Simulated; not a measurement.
# RbRe: one candidate structure, part 4 of 4

Aim: relax RbRe from this start, cinnabar type (P3_221, No. 154), and see where it ends.

DFT PBE, scalar-relativistic, plane waves, PAW. The steps go on from the part before.

### Step 5. Full relaxation

File input.yaml:

```yaml
crystal:
  lattice:
    - [5.3963300528, 0.0, 0.0]
    - [-2.6981650264, 4.6733589129, 0.0]
    - [0.0, 0.0, 6.1438255338]
  atoms:
    - { symbol: Rb, position: [0.715249447, 0.0, 0.6666666667] }
    - { symbol: Rb, position: [0.0, 0.715249447, 0.3333333333] }
    - { symbol: Rb, position: [0.284750553, 0.284750553, 0.0] }
    - { symbol: Re, position: [0.5480426575, 0.0, 0.1666666667] }
    - { symbol: Re, position: [0.0, 0.5480426575, 0.8333333333] }
    - { symbol: Re, position: [0.4519573425, 0.4519573425, 0.5] }
basis:
  ecutwfc: 420
kpoints:
  mp_grid: { grid: [12, 12, 6] }
hamiltonian:
  xc: pbe
scf:
  occupations: { method: gaussian, width: 0.1 }
output:
  forces: true
  stress: true
  eigenvalues: true
relax:
  adjacent_minimum: "off"
  f_tol: 0.01
  max_steps: 80
  cell: { stress_tol: 0.05 }
```

On the command line:

```
dft run input.yaml --threads 1 --pin off --max-ram 2560MiB --backend cpu --events-out ev --progress --plain --runs-dir out
```

The log of the run:

```text
Warning: RAYON_NUM_THREADS=1 ignored (pool sized by the plan → 1); use --threads N
Engine: dft, aarch64-unknown-linux-gnu
Pseudopotentials: kind: paw
Pseudopotential: Rb, paw, valence charge 9, recommended cutoff 420 eV (normal), Rb.paw
Pseudopotential: Re, paw, valence charge 15, recommended cutoff 420 eV (normal), Re.paw
Functional definition: PBE
  parameter kappa = 0.804
  parameter beta = 0.06672455060314922
  exchange = pbe_x(kappa = kappa, mu = beta*pi^2/3)
  correlation = pbe_c(beta = beta)
Crystal: 6 atoms, lattice volume = 154.941 Å³
Basis set: ecut = 420 eV, 3003 PW (Γ), exchange–correlation on 80×80×90 points (8 copies of the dense FFT grid, shifted against one another)
Bands: 44, of which v1, the nominal top of the filled ones, is band 36 counted from 1 (35 counted from 0)
Symmetry: 6 space group operations
Space group: P3221 (ITA 154), of the structure as read, at distance tolerance 5.4e-5 Å
k-points: 100 of 864 (time reversal used)
Non-local potential: Rb, projectors of the file, l = 0: 3, l = 1: 2, l = 2: 2
Non-local potential: Re, projectors of the file, l = 0: 3, l = 1: 2, l = 2: 2, l = 3: 1
PAW form: soft (Blöchl's): semilocal exchange-correlation on the pseudo side does not see the compensation charge
PAW one-centre angular grid: Rb, 110 points (default); XC on 64 Gauss nodes
PAW one-centre angular grid: Re, 590 points (default); XC on 64 Gauss nodes
Initial density: superposition of atomic densities (neutral atoms: chi_scale 0, normalization atom), corrected by the library's trained network
Initial wavefunctions: pseudopotential atomic-orbital guess
Functional: x = pbe(κ = 0.804, μ = 0.2195149727645171), c = pbe(β = 0.06672455060314922)
SCF iter   1: F=—  HF=-42386.663934 eV  |F-HF|=—  |Δ(HF+E_count)|=         —  Δρ=8.61e-3  dr2=8.69e-2  ethr=1.77e-3  ⟨swp⟩=6.7  Hψ=16921  notcnv=0
preconditioner: auto → Kerker (q_TF=auto, 2.401 Å⁻¹)  [metal: Δε(μ)=0.007 eV  Ē_g=6.578 eV  σ=0.100 eV  W_gap=0.04  n_scr=28 (ndim 8)  ℏωp=19.3 eV  f_vac=0.000  D(μ)=10.22/eV (n_scr^D=108)]
SCF iter   2: F=—  HF=-42386.653038 eV  |F-HF|=—  |Δ(HF+E_count)|=   1.09e-2  Δρ=3.90e-3  dr2=2.44e-2  ethr=1.21e-4  ⟨swp⟩=1.1  Hψ=5322  notcnv=0
SCF iter   3: F=—  HF=-42386.650627 eV  |F-HF|=—  |Δ(HF+E_count)|=   2.41e-3  Δρ=1.13e-3  dr2=2.85e-3  ethr=3.39e-5  ⟨swp⟩=2.0  Hψ=5295  notcnv=0
SCF iter   4: F=—  HF=-42386.650700 eV  |F-HF|=—  |Δ(HF+E_count)|=   7.34e-5  Δρ=2.90e-4  dr2=1.72e-4  ethr=3.95e-6  ⟨swp⟩=2.0  Hψ=5484  notcnv=0
SCF iter   5: F=—  HF=-42386.650752 eV  |F-HF|=—  |Δ(HF+E_count)|=   5.19e-5  Δρ=1.05e-4  dr2=1.77e-5  ethr=2.39e-7  ⟨swp⟩=2.1  Hψ=6350  notcnv=0
SCF iter   6: F=—  HF=-42386.650910 eV  |F-HF|=—  |Δ(HF+E_count)|=   1.58e-4  Δρ=3.82e-5  dr2=2.77e-6  ethr=2.46e-8  ⟨swp⟩=2.5  Hψ=6498  notcnv=0
SCF iter   7: F=—  HF=-42386.650910 eV  |F-HF|=—  |Δ(HF+E_count)|=   4.10e-7  Δρ=1.33e-5  dr2=4.14e-7  ethr=3.84e-9  ⟨swp⟩=2.1  Hψ=5642  notcnv=0
SCF iter   8: F=-42386.650910 eV  HF=-42386.650910 eV  |F-HF|=1.09e-9  |Δ(HF+E_count)|=   2.33e-8  Δρ=3.63e-6  dr2=2.43e-8  ethr=1.39e-10  ⟨swp⟩=8.9  Hψ=16926  notcnv=0
SCF 1 converged in 8 iterations: F = -42386.650910 eV  dr2 = 2.43e-8
relax step   1: F+E_penalty+E_count = -42386.65091011 eV  Δ(F+E_penalty+E_count) = +0.000e0 eV  max|allowed force component| = 2.920e-2 eV/Å  Δτ_max = 0.0000 Å  P = +0.089 GPa  Ω = 154.941 Å³  (8 SCF iters, dr2 threshold 1.00e-7 eV, accepted)
Crystal: 6 atoms, lattice volume = 155.202 Å³
Initial density: handed on by an earlier stage of this run
Initial wavefunctions: those handed on with the density
iter 1 solved again at ethr=2.29e-6 eV; its pass at ethr=3.10e-3 eV (dr2=1.65e-3 eV) is discarded
SCF iter   1: F=—  HF=-42386.650934 eV  |F-HF|=—  |Δ(HF+E_count)|=         —  Δρ=9.13e-4  dr2=2.00e-3  ethr=2.29e-6  ⟨swp⟩=3.5  Hψ=20387  notcnv=0
preconditioner: auto → Kerker (q_TF=auto, 2.400 Å⁻¹)  [metal: Δε(μ)=0.003 eV  Ē_g=6.535 eV  σ=0.100 eV  W_gap=0.02  n_scr=28 (ndim 8)  ℏωp=19.3 eV  f_vac=0.000  D(μ)=10.95/eV (n_scr^D=120)]
SCF iter   2: F=—  HF=-42386.650591 eV  |F-HF|=—  |Δ(HF+E_count)|=   3.43e-4  Δρ=4.26e-4  dr2=5.87e-4  ethr=2.29e-6  ⟨swp⟩=1.0  Hψ=4400  notcnv=0
SCF iter   3: F=—  HF=-42386.650434 eV  |F-HF|=—  |Δ(HF+E_count)|=   1.57e-4  Δρ=1.25e-4  dr2=9.28e-5  ethr=8.15e-7  ⟨swp⟩=2.0  Hψ=5958  notcnv=0
SCF iter   4: F=—  HF=-42386.650401 eV  |F-HF|=—  |Δ(HF+E_count)|=   3.29e-5  Δρ=5.77e-5  dr2=4.69e-6  ethr=1.29e-7  ⟨swp⟩=2.0  Hψ=6285  notcnv=0
SCF iter   5: F=—  HF=-42386.650570 eV  |F-HF|=—  |Δ(HF+E_count)|=   1.69e-4  Δρ=1.33e-5  dr2=2.34e-7  ethr=6.51e-9  ⟨swp⟩=2.2  Hψ=6663  notcnv=0
SCF iter   6: F=-42386.650570 eV  HF=-42386.650570 eV  |F-HF|=2.71e-9  |Δ(HF+E_count)|=   1.60e-7  Δρ=5.28e-6  dr2=3.78e-8  ethr=8.48e-11  ⟨swp⟩=6.0  Hψ=16764  notcnv=0
SCF 2 converged in 6 iterations: F = -42386.650570 eV  dr2 = 3.78e-8
relax step   2: F+E_penalty+E_count = -42386.65057000 eV  Δ(F+E_penalty+E_count) = +3.401e-4 eV  max|allowed force component| = 3.881e-2 eV/Å  Δτ_max = 0.0183 Å  P = -0.006 GPa  Ω = 155.202 Å³  energy of the carried Pulay correction = -5.688e-5 eV  (6 SCF iters, dr2 threshold 6.11e-8 eV, rejected (line search))
Crystal: 6 atoms, lattice volume = 155.354 Å³
Basis set: ecut = 420 eV, 3015 PW (Γ), exchange–correlation on 80×80×90 points (8 copies of the dense FFT grid, shifted against one another)
iter 1 solved again at ethr=7.25e-7 eV; its pass at ethr=3.10e-3 eV (dr2=5.22e-4 eV) is discarded
SCF iter   1: F=—  HF=-42386.651297 eV  |F-HF|=—  |Δ(HF+E_count)|=         —  Δρ=6.21e-4  dr2=6.05e-4  ethr=7.25e-7  ⟨swp⟩=3.0  Hψ=21133  notcnv=0
preconditioner: auto → Kerker (q_TF=auto, 2.400 Å⁻¹)  [metal: Δε(μ)=0.004 eV  Ē_g=6.532 eV  σ=0.100 eV  W_gap=0.02  n_scr=28 (ndim 8)  ℏωp=19.3 eV  f_vac=0.000  D(μ)=11.02/eV (n_scr^D=120)]
SCF iter   2: F=—  HF=-42386.651188 eV  |F-HF|=—  |Δ(HF+E_count)|=   1.09e-4  Δρ=3.00e-4  dr2=1.82e-4  ethr=7.25e-7  ⟨swp⟩=1.0  Hψ=4400  notcnv=0
SCF iter   3: F=—  HF=-42386.651141 eV  |F-HF|=—  |Δ(HF+E_count)|=   4.66e-5  Δρ=6.86e-5  dr2=2.40e-5  ethr=2.52e-7  ⟨swp⟩=2.1  Hψ=6540  notcnv=0
SCF iter   4: F=—  HF=-42386.651130 eV  |F-HF|=—  |Δ(HF+E_count)|=   1.14e-5  Δρ=2.98e-5  dr2=1.55e-6  ethr=3.33e-8  ⟨swp⟩=2.0  Hψ=6232  notcnv=0
SCF iter   5: F=—  HF=-42386.651300 eV  |F-HF|=—  |Δ(HF+E_count)|=   1.71e-4  Δρ=6.69e-6  dr2=7.27e-8  ethr=2.16e-9  ⟨swp⟩=2.2  Hψ=6434  notcnv=0
SCF iter   6: F=—  HF=-42386.651301 eV  |F-HF|=—  |Δ(HF+E_count)|=   5.13e-8  Δρ=2.42e-6  dr2=7.25e-9  ethr=1.01e-10  ⟨swp⟩=2.0  Hψ=6407  notcnv=0
SCF iter   7: F=—  HF=-42386.651301 eV  |F-HF|=—  |Δ(HF+E_count)|=   4.20e-9  Δρ=7.79e-7  dr2=1.01e-9  ethr=1.01e-11  ⟨swp⟩=2.0  Hψ=6454  notcnv=0
SCF iter   8: F=—  HF=-42386.651301 eV  |F-HF|=—  |Δ(HF+E_count)|=  3.20e-10  Δρ=2.18e-7  dr2=1.13e-10  ethr=1.40e-12  ⟨swp⟩=2.1  Hψ=6159  notcnv=0
SCF iter   9: F=-42386.651301 eV  HF=-42386.651301 eV  |F-HF|=0.00e0  |Δ(HF+E_count)|=  2.91e-11  Δρ=8.16e-8  dr2=8.66e-12  ethr=1.00e-12  ⟨swp⟩=4.1  Hψ=14592  notcnv=0
SCF 3 converged in 9 iterations: F = -42386.651301 eV  dr2 = 8.66e-12
relax step   3: F+E_penalty+E_count = -42386.65130052 eV  Δ(F+E_penalty+E_count) = -3.904e-4 eV  max|allowed force component| = 6.737e-3 eV/Å  Δτ_max = 0.0089 Å  P = -0.014 GPa  Ω = 155.354 Å³  energy of the carried Pulay correction = -8.996e-5 eV  (9 SCF iters, accepted)
Initial wavefunctions: pseudopotential atomic-orbital guess (no wavefunctions were taken with the density)
iter 1 solved again at ethr=4.26e-7 eV; its pass at ethr=3.10e-3 eV (dr2=3.07e-4 eV) is discarded
SCF iter   1: F=—  HF=-42386.651228 eV  |F-HF|=—  |Δ(HF+E_count)|=         —  Δρ=9.23e-6  dr2=1.29e-8  ethr=4.26e-7  ⟨swp⟩=3.1  Hψ=28781  notcnv=0
eigensolver tolerance schedule: the retry pair's looser diagonalisation over-reported the residual by 23836.10 of it (diagonalisation noise at an unbounded share of the residual, at the tolerance the schedule requests for it); recorded, not acted on — ethr = c·dr2/N_el stays at c = 1.0e-1
preconditioner: auto → Kerker (q_TF=auto, 2.400 Å⁻¹)  [metal: Δε(μ)=0.003 eV  Ē_g=6.534 eV  σ=0.100 eV  W_gap=0.02  n_scr=28 (ndim 8)  ℏωp=19.3 eV  f_vac=0.000  D(μ)=11.00/eV (n_scr^D=120)]
SCF iter   2: F=—  HF=-42386.651389 eV  |F-HF|=—  |Δ(HF+E_count)|=   1.60e-4  Δρ=4.91e-6  dr2=3.17e-9  ethr=1.79e-11  ⟨swp⟩=4.0  Hψ=12411  notcnv=0
SCF iter   3: F=—  HF=-42386.651389 eV  |F-HF|=—  |Δ(HF+E_count)|=   1.96e-7  Δρ=1.87e-6  dr2=4.40e-10  ethr=4.40e-12  ⟨swp⟩=2.1  Hψ=7965  notcnv=0
iter 4 did not close the SCF: its close was put off for the readings that it lacked (scf_convergence_deferred on its scf_iter line)
SCF iter   4: F=-42386.651389 eV  HF=-42386.651389 eV  |F-HF|=1.46e-11  |Δ(HF+E_count)|=   3.36e-8  Δρ=7.23e-8  dr2=3.62e-12  ethr=1.00e-12  ⟨swp⟩=2.1  Hψ=7813  notcnv=0
iter 5 did not close the SCF: its close was put off for the readings that it lacked (scf_convergence_deferred on its scf_iter line)
SCF iter   5: F=-42386.651389 eV  HF=-42386.651389 eV  |F-HF|=7.28e-12  |Δ(HF+E_count)|=  2.18e-11  Δρ=2.06e-8  dr2=6.59e-13  ethr=1.00e-12  ⟨swp⟩=1.0  Hψ=4400  notcnv=0
iter 6 did not close the SCF: its close was put off for the readings that it lacked (scf_convergence_deferred on its scf_iter line)
SCF iter   6: F=-42386.651389 eV  HF=-42386.651389 eV  |F-HF|=2.91e-11  |Δ(HF+E_count)|=  7.28e-12  Δρ=7.62e-9  dr2=1.49e-13  ethr=1.00e-12  ⟨swp⟩=1.0  Hψ=4400  notcnv=0
iter 7 did not close the SCF: its close was put off for the readings that it lacked (scf_convergence_deferred on its scf_iter line)
SCF iter   7: F=-42386.651389 eV  HF=-42386.651389 eV  |F-HF|=0.00e0  |Δ(HF+E_count)|=  1.46e-11  Δρ=3.03e-9  dr2=2.25e-14  ethr=1.00e-12  ⟨swp⟩=1.0  Hψ=4400  notcnv=0
SCF iter   8: F=-42386.651389 eV  HF=-42386.651389 eV  |F-HF|=0.00e0  |Δ(HF+E_count)|=    0.00e0  Δρ=1.31e-9  dr2=4.21e-15  ethr=1.00e-12  ⟨swp⟩=1.0  Hψ=9200  notcnv=0
SCF 4 converged in 8 iterations: F = -42386.651389 eV  dr2 = 4.21e-15
relax step   4: F+E_penalty+E_count = -42386.65138886 eV  Δ(F+E_penalty+E_count) = -8.834e-5 eV  max|allowed force component| = 6.736e-3 eV/Å  Δτ_max = 0.0000 Å  P = -0.014 GPa  Ω = 155.354 Å³  stress off target by 2.06e-2 GPa  SCF on the basis re-selected at this cell (its energy is not comparable with the rows above)  (8 SCF iters)
basis re-selected at this cell: Δ(F+E_penalty+E_count) = -8.834e-5 eV, ΔP = -0.000 GPa vs the last step (what re-selecting the basis moved, of the pressure what is left beyond the Pulay correction that the steps carried, after the strain that the cell walked since its last selection, with what the two solves' SCF thresholds leave and, on support functions, any second-order correction that the steps lacked; it is no measure of the basis error at this ecutwfc). This SCF's stress stands 2.06e-2 GPa from its target on what of the cell is left free (relax.cell.stress_tol is 5.00e-2 GPa) and its largest allowed force component is 6.74e-3 eV/Å (relax.f_tol is 1.00e-2 eV/Å): within both
SCF converged after 8 iterations
Free energy (F): -42386.651389 eV
Harris-Foulkes:  -42386.651389 eV  (|F-HF|=0.00e0)
Internal energy: -42386.596384 eV  (E = F + TS)
E sigma→0 (E₀):  -42386.623887 eV
Entropy (-TS):   -0.055005 eV (-9.167 meV/atom)
Fermi energy:    10.761501 eV
--- Per-component energies (eV) ---
  E_band       = -830.759218
  E_kinetic    = 2187.941584
  E_local      = -5505.880953  (includes V_loc(G=0)·N_el)
  E_nonlocal   = 688.632972
  E_hartree    = 1824.351772
  E_xc         = -1589.310854
  E_vxc        = -1305.283571  (∫ρ·V_xc dr)
  E_paw        = -33835.758238  (= ΣΔE_a)
  E_vpaw       = -544.872554  (= ΣTr[D̂ρ^β])
  E_aug_tail   = -0.000236  (compensation charges beyond the density's cutoff)
  E_ewald      = -6156.572430
  E_smearing   = -0.055005  (= −TS)
  E_closure    = 0.000000  (closes the sum)
  Σ components = -42386.651389   (vs F -42386.651389, Δ=0.00e0)
--- Forces (eV/Å), atoms counted from 1 ---
  atom   1  Rb     0.00011472     0.00000000     0.00000000
  atom   2  Rb    -0.00005736     0.00009935     0.00000000
  atom   3  Rb    -0.00005736    -0.00009935     0.00000000
  atom   4  Re     0.00673601    -0.00000000    -0.00000000
  atom   5  Re    -0.00336800     0.00583355    -0.00000000
  atom   6  Re    -0.00336800    -0.00583355     0.00000000
  max |Σ_I F_I| component: 1.39e-16 eV/Å
--- Stress (GPa, compression-positive) ---
       -0.020594      -0.000000       0.000000
        0.000000      -0.020594      -0.000000
        0.000000      -0.000000      -0.000507
  P = ⅓ Tr σ = -0.0139 GPa (-0.139 kbar)
--- Band table (eV; the first three rows and the last of 100) ---
  k-point 0: bands = ["-68.6061", "-68.6037", "-68.6037", "-30.5811", "-30.5803", "-30.5803", "-30.4878", "-30.4878", "-30.4738", "-30.4685", "-30.4600", "-30.4600", "-16.0348", "-15.8295", "-15.8295", "-0.9621", "-0.9621", "-0.5282", "-0.5101", "-0.1998", "-0.1998", "0.1297", "0.2314", "0.2314", "6.5423", "8.8154", "8.8154", "9.6964", "9.6964", "9.8809", "10.0633", "10.1098", "10.1098", "10.6338", "10.6338", "11.0007", "11.0007", "11.1344", "11.2609", "11.2609", "11.3493", "11.4715", "13.2157", "14.0194"]
  k-point 1: bands = ["-68.6060", "-68.6042", "-68.6033", "-30.5810", "-30.5809", "-30.5796", "-30.4904", "-30.4845", "-30.4742", "-30.4686", "-30.4634", "-30.4569", "-16.0252", "-15.8696", "-15.7977", "-0.9548", "-0.9513", "-0.6168", "-0.4104", "-0.2135", "-0.1972", "0.0828", "0.1628", "0.2738", "6.7528", "8.7191", "8.9659", "9.6333", "9.6984", "9.7701", "9.8869", "10.0782", "10.1271", "10.6037", "10.7575", "11.0404", "11.0451", "11.1243", "11.3088", "11.3596", "11.3895", "11.5473", "12.8973", "13.3950"]
  k-point 2: bands = ["-68.6057", "-68.6048", "-68.6030", "-30.5816", "-30.5802", "-30.5794", "-30.4920", "-30.4810", "-30.4755", "-30.4687", "-30.4662", "-30.4547", "-15.9984", "-15.9144", "-15.7772", "-0.9425", "-0.9083", "-0.7160", "-0.2929", "-0.2267", "-0.2014", "-0.0065", "0.0664", "0.2957", "7.3138", "8.5937", "9.1263", "9.3173", "9.5455", "9.5951", "10.0040", "10.0328", "10.0906", "10.5827", "10.6095", "10.8875", "11.1614", "11.2412", "11.4240", "11.4639", "11.5578", "12.0648", "12.5462", "13.0176"]
  k-point 99: bands = ["-68.6053", "-68.6041", "-68.6041", "-30.5839", "-30.5808", "-30.5808", "-30.4842", "-30.4842", "-30.4740", "-30.4677", "-30.4626", "-30.4626", "-15.9303", "-15.9303", "-15.8159", "-1.2978", "-0.8275", "-0.8275", "-0.3245", "-0.3245", "-0.0644", "0.1932", "0.1932", "0.2558", "8.5654", "8.9655", "8.9655", "9.2511", "9.5061", "9.5061", "10.0567", "10.0567", "10.3319", "10.3319", "10.4600", "10.4868", "10.8903", "10.8903", "11.0559", "11.7673", "11.8387", "11.8387", "12.2985", "13.4173"]
--- Relaxed structure (3 steps of the walk, 2 accepted, 1 SCFs on fresh bases) ---
  F+E_penalty+E_count = -42386.65138886 eV   max|allowed force component| = 6.736e-3 eV/Å   (the final SCF, on the basis selected at the relaxed cell)
  cell:  # Å, volume = 155.3538 Å³
    - [5.40025270908404, 0.0, 5.160029889300203e-34]
    - [-2.70012635454202, 4.676756032922515, -4.7267184628859906e-33]
    - [5.8747932537423015e-34, -5.874793253742302e-33, 6.151246869051699]
  atoms:
    - { symbol: Rb, position: [0.7169032941202977, 1.7105694144590052e-49, 0.6666666666666667] }
    - { symbol: Rb, position: [1.730989450666492e-34, 0.7169032941202977, 0.33333333333333337] }
    - { symbol: Rb, position: [0.2830967058797025, 0.2830967058797024, 2.0898270779248844e-35] }
    - { symbol: Re, position: [0.5478875707117807, 4.276423536147513e-50, 0.16666666666666669] }
    - { symbol: Re, position: [5.551115123125783e-17, 0.5478875707117808, 0.8333333333333335] }
    - { symbol: Re, position: [0.45211242928821926, 0.45211242928821926, 0.5] }
```

Run time: 4.2 min. Hardware: 1 thread of Arm Neoverse V2, shared host; peak memory 0.72 GiB.

The steps of the relaxation:

```csv
step,E - E(step 1) (eV/cell),largest force component (eV/Å),pressure (GPa),volume (Å³)
1,0.0000,0.0292,0.09,154.94
2,0.0003,0.0388,-0.01,155.20
3,-0.0004,0.0067,-0.01,155.35
4,-0.0005,0.0067,-0.01,155.35
```

Step 1 is the start. Step 4 repeats the geometry before it on a plane-wave basis chosen anew for that cell, so its energy need not be comparable with the rows above. Step 2 was tried and not accepted.

|  | before | after | change |
| --- | --- | --- | --- |
| a (Å) | 5.396 | 5.400 | +0.1 % |
| b (Å) | 5.396 | 5.400 | +0.1 % |
| c (Å) | 6.144 | 6.151 | +0.1 % |
| volume (Å³/atom) | 25.82 | 25.89 | +0.3 % |
| shortest distance (Å) | 2.759 | 2.760 | 0.0 % |
| space group (0.01 Å) | P3_221 | P3_221 | same |

Forces and stress were held to the start's 6 operations: a distortion of lower symmetry was not tested.

### Step 6. Changed: dispersion d4

File input.yaml:

```yaml
crystal:
  lattice:
    - [5.4002527091, 0.0, 0.0]
    - [-2.7001263545, 4.6767560329, 0.0]
    - [0.0, 0.0, 6.1512468691]
  atoms:
    - { symbol: Rb, position: [0.7169032941, 0.0, 0.6666666667] }
    - { symbol: Rb, position: [0.0, 0.7169032941, 0.3333333333] }
    - { symbol: Rb, position: [0.2830967059, 0.2830967059, 0.0] }
    - { symbol: Re, position: [0.5478875707, 0.0, 0.1666666667] }
    - { symbol: Re, position: [0.0, 0.5478875707, 0.8333333333] }
    - { symbol: Re, position: [0.4521124293, 0.4521124293, 0.5] }
basis:
  ecutwfc: 420
kpoints:
  mp_grid: { grid: [12, 12, 6] }
hamiltonian:
  xc: pbe
  dispersion: d4
scf:
  occupations: { method: gaussian, width: 0.1 }
output:
  forces: true
  eigenvalues: true
  stress: true
```

On the command line:

```
dft run input.yaml --threads 1 --pin off --max-ram 2560MiB --backend cpu --events-out ev --progress --plain --runs-dir out
```

The log of the run, cut to the lines that bear on the results:

```text
Warning: RAYON_NUM_THREADS=1 ignored (pool sized by the plan → 1); use --threads N
[...]
[... 4 set-up lines as earlier in the session ...]
[...]
Crystal: 6 atoms, lattice volume = 155.354 Å³
[...]
  atom   3  Rb    -0.00038659    -0.00066960    -0.00000000
  atom   4  Re     0.00345299    -0.00000000    -0.00000000
  atom   5  Re    -0.00172649     0.00299038     0.00000000
  atom   6  Re    -0.00172649    -0.00299038    -0.00000000
[...]
--- Stress (GPa, compression-positive) ---
       -1.770429       0.000000      -0.000000
        0.000000      -1.770429       0.000000
       -0.000000       0.000000      -1.727999
  P = ⅓ Tr σ = -1.7563 GPa (-17.563 kbar)
--- Band table (eV; the first three rows and the last of 100) ---
[...]
```

It took 47 s on 1 thread of Arm Neoverse V2, shared host; peak memory 0.68 GiB.

```
    run     ending                                     energy change  pressure (GPa)  gap (eV)  force (eV/Å)  cycles     time
 step 5  converged                                                 0             0.0      0.00          0.01       -  4.2 min
variant  converged  -263.0 meV/atom (offset of the dispersion model)            -1.8      0.00          0.00       8     47 s
```

Changing the dispersion term moves the energy by -263.0 meV/atom, and the pressure goes from 0.0 to -1.8 GPa. The dispersion term adds attraction between atoms and pulls the pressure down.

### Step 7. Results

The summary covers parts 1 to 4. Changes of volume or cell count from the first structure of part 1.

Formation energies count from the elements, computed with the same settings in runs not shown here.

```
                          quantity                                                                       value
                              cell  a = 5.400 Å, b = 5.400 Å, c = 6.151 Å, α = 90.00°, β = 90.00°, γ = 120.00°
                       space group                                                            P3_221 (No. 154)
                            volume                                                               25.89 Å³/atom
                   gap on the mesh                                                                none (metal)
formation energy from the elements                                                              +3.276 eV/atom
```

What this shows: The space group stayed P3_221, and from the first guess the volume went from 28.29 to 25.89 Å³/atom. The formation energy of +3.28 eV/atom is positive, so the elements lie lower than this structure; another structure of the compound can lie lower. Spin-orbit coupling is left out for Re.
